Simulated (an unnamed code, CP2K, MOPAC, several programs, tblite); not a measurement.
**What each method gives for Ga₄Bi₃As (ordering on zincblende)**

An ordered 8-atom cell of Ga₄Bi₃As on the zincblende lattice (Pmm2), relaxed with r2SCAN in the unnamed code, was computed with several methods. Space group Pmm2 (No. 25), orthorhombic; conventional cell a = 4.364 Å, b = 8.767 Å, c = 6.173 Å, 29.52 Å³ an atom. As is surrounded by 4 Ga at 2.49–2.56 Å; Ga is surrounded by 2 As at 2.56 Å and 2 Bi at 2.73 Å; Bi is surrounded by 4 Ga at 2.71–2.73 Å; Ga is surrounded by 1 As at 2.49 Å and 3 Bi at 2.72–2.78 Å; Bi is surrounded by 4 Ga at 2.73–2.78 Å; Ga is surrounded by 4 Bi at 2.71–2.73 Å. (Calculated; spin-unpolarised; the phase may be known or hypothetical.)

```
As Ga Bi
1.0
     4.36364    0.00000    0.00000
     0.00000    8.76694    0.00000
     0.00000    0.00000    6.17307
As Ga Bi
1 4 3
Direct
  0.00000 0.00000 0.00028
  0.50000 0.00000 0.78436
  0.00000 0.77034 0.23686
  0.50000 0.50000 0.73742
  0.00000 0.22966 0.23686
  0.50000 0.76059 0.50091
  0.00000 0.50000 0.00242
  0.50000 0.23941 0.50091
```

Gaps and times are for a single point on this cell; volume and bulk modulus come from each method's own relaxation or energy curve at fixed shape, which is too stiff where a cell has free coordinates or axes. Times are rough, from shared hosts (Arm Neoverse V1), and each method has its own mesh and cell size. A double dagger marks a value from a curve with shape and coordinates held. PM6 (MOPAC): levels, charges or heat of formation failed a check of plausibility, so no values are given. PM6 (MOPAC), PM7 (MOPAC), GFN1-xTB (tblite), GFN2-xTB (tblite) treat a cluster of cells at its zone centre, which samples few k points: where these miss a band edge, the gap comes out too large for that reason alone. Gaps from k meshes are read at a limited set of points (mesh, symmetry points, PBE's band edges), so each method's own least gap may be somewhat smaller. xTB and the PM methods were fitted mostly to molecules, and can miss a solid's gap by electronvolts. Minimal bases can be far off for gaps. d marks a direct gap, i an indirect one (no mark: not told apart), a dash a value that wasn't computed or didn't pass its checks.

```tsv
method	kind	gap (eV)	own volume (Å³/atom)	bulk modulus (GPa)	atoms computed	processor time
GFN1-xTB (tblite)	tight binding	0.17	–	–	32	–
PM6 (MOPAC)	semi-empirical	–	–	–	32	–
GFN2-xTB (tblite)	tight binding	0.08	–	–	32	–
light PBE (260 eV, its own mesh)	light plane-wave	overlap 0.42	–	–	8	11 s
PM7 (MOPAC)	semi-empirical	3.60	31.55‡	76‡	32	–
PBE/SZV (CP2K)	small basis	0.02	–	–	8	–
PBE/DZVP (CP2K)	small basis	overlap 0.42	–	–	8	–
PBE	semilocal	overlap 0.44	30.88	39‡	8	83 s
r2SCAN	semilocal	overlap 0.22	29.52	48‡	8	2.6 min
```

Volumes against r2SCAN's: PBE +4.6 %.

With PBE and r2SCAN the bands overlap or touch, or nearly. Semilocal functionals can close a real gap, so this doesn't show a metal; small gaps of other methods may in turn close between the points read or with spin-orbit coupling, and the solid may be a semimetal.

Spin-orbit coupling is left out; in compounds of Pb, Bi, Tl or Hg it can lower a gap by up to about 1 eV, split its edges or invert the bands.
